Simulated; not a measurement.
# AsH+ (quartet): inputs that go wrong at distance As1–H2 = 5.569 Å

2 inputs are run for AsH+ (quartet) as typed; the log has to tell whether the result can be used and what must change.

The runs use an electronic-structure code, Gaussian basis; the settings change from run to run.

### 1 The geometry

The geometry derives from a PBE0/def2-TZVP stationary point (not a proven minimum). One bond is set to the value named and the two fragments are kept rigid. No spin-orbit coupling is included. 

2 atoms, charge 1, spin multiplicity 4.

Atoms are counted from 1 here; the program's logs count them from 0.

No contacts short enough for the rule that draws bonds.

As a file:

```xyz
2

As    0.00000    0.00000    0.00000
H     0.00000    0.00000    5.56900
```

### 2 Attempt 1

File in.yaml:

```yaml
crystal:
  periodic: [false, false, false]
  atoms:
    - {symbol: As, position_ang: [0.000000, 0.000000, 0.000000]}
    - {symbol: H, position_ang: [0.000000, 0.000000, 5.569000]}
basis:
  gaussian: {orbitals: pcseg-2}
total_charge: 1
magnetization: {spin_polarized: true, initial_magnetization: 4}
correlation: {method: bccd, electrons: outside_noble_gas}
scf: {omitted_lower_state_checks: [cluster_reference]}
```

Command:

```console
$ dft run in.yaml --threads 1 --pin off --events-out ev --progress --plain --max-ram 2393MiB
```

The log of the run:

```text
Error: a molecule whose nuclei and cores have a total charge of 34 cannot have a net charge of 1 together with 4 unpaired electrons
```

Run time: 0.03 s. Hardware: 1 thread of Intel Xeon 6975P-C, shared host.

Diagnosis: The run was refused. The number of unpaired electrons doesn't fit the electron count. To mend it, make charge and initial_magnetization agree.

### 3 Attempt 2

File in.yaml:

```yaml
crystal:
  periodic: [false, false, false]
  atoms:
    - {symbol: As, position_ang: [0.000000, 0.000000, 0.000000]}
    - {symbol: H, position_ang: [0.000000, 0.000000, 5.569000]}
basis:
  gaussian: {orbitals: def2-SVPD}
total_charge: 1
magnetization: {spin_polarized: false, initial_magnetization: 3}
hamiltonian: {xc: {name: B3LYP}}
correlation: {method: ccsdt_q_b, electrons: outside_noble_gas}
symmetry: c1
```

Launched as before.

The log of the run:

```text
Error: YAML parse error: error: line 12 column 1: unknown field `symmetry`, expected one of crystal, accuracy, basis, kpoints, hamiltonian, magnetization, projection, total_charge, correlation, batch, efield, external_charges, scf, relax, neb, saddle, md, ramp, phonons, dielectric, real_time, elastic, magnetic_configurations, gw, evaluate, workflow, output, checkpoint, execution
  --> <input>:12:1
   |
10 | hamiltonian: {xc: {name: B3LYP}}
11 | correlation: {method: ccsdt_q_b, electrons: outside_noble_gas}
12 | symmetry: c1
   | ^ unknown field `symmetry`, expected one of crystal, accuracy, basis, kpoints, hamiltonian, magnetization, projection, total_charge, correlation, batch, efield, external_charges, scf, relax, neb, saddle, md, ramp, phonons, dielectric, real_time, elastic, magnetic_configurations, gw, evaluate, workflow, output, checkpoint, execution
```

Run time: 0.03 s. Hardware: 1 thread of Intel Xeon 6975P-C, shared host.

What is wrong: The run was refused. The input holds a key that the program doesn't read here. Fix: remove it or spell it as the reference does.

### 4 How the runs ended

```csv
attempt,level,ended,cause,time
1,BCCD on UHF/pcseg-2,refused,the number of unpaired electrons doesn't fit the electron count,0.03 s
2,CCSDT(Q)/B/def2-SVPD,refused,the input holds a key that the program doesn't read here,0.03 s
```

2 refused.
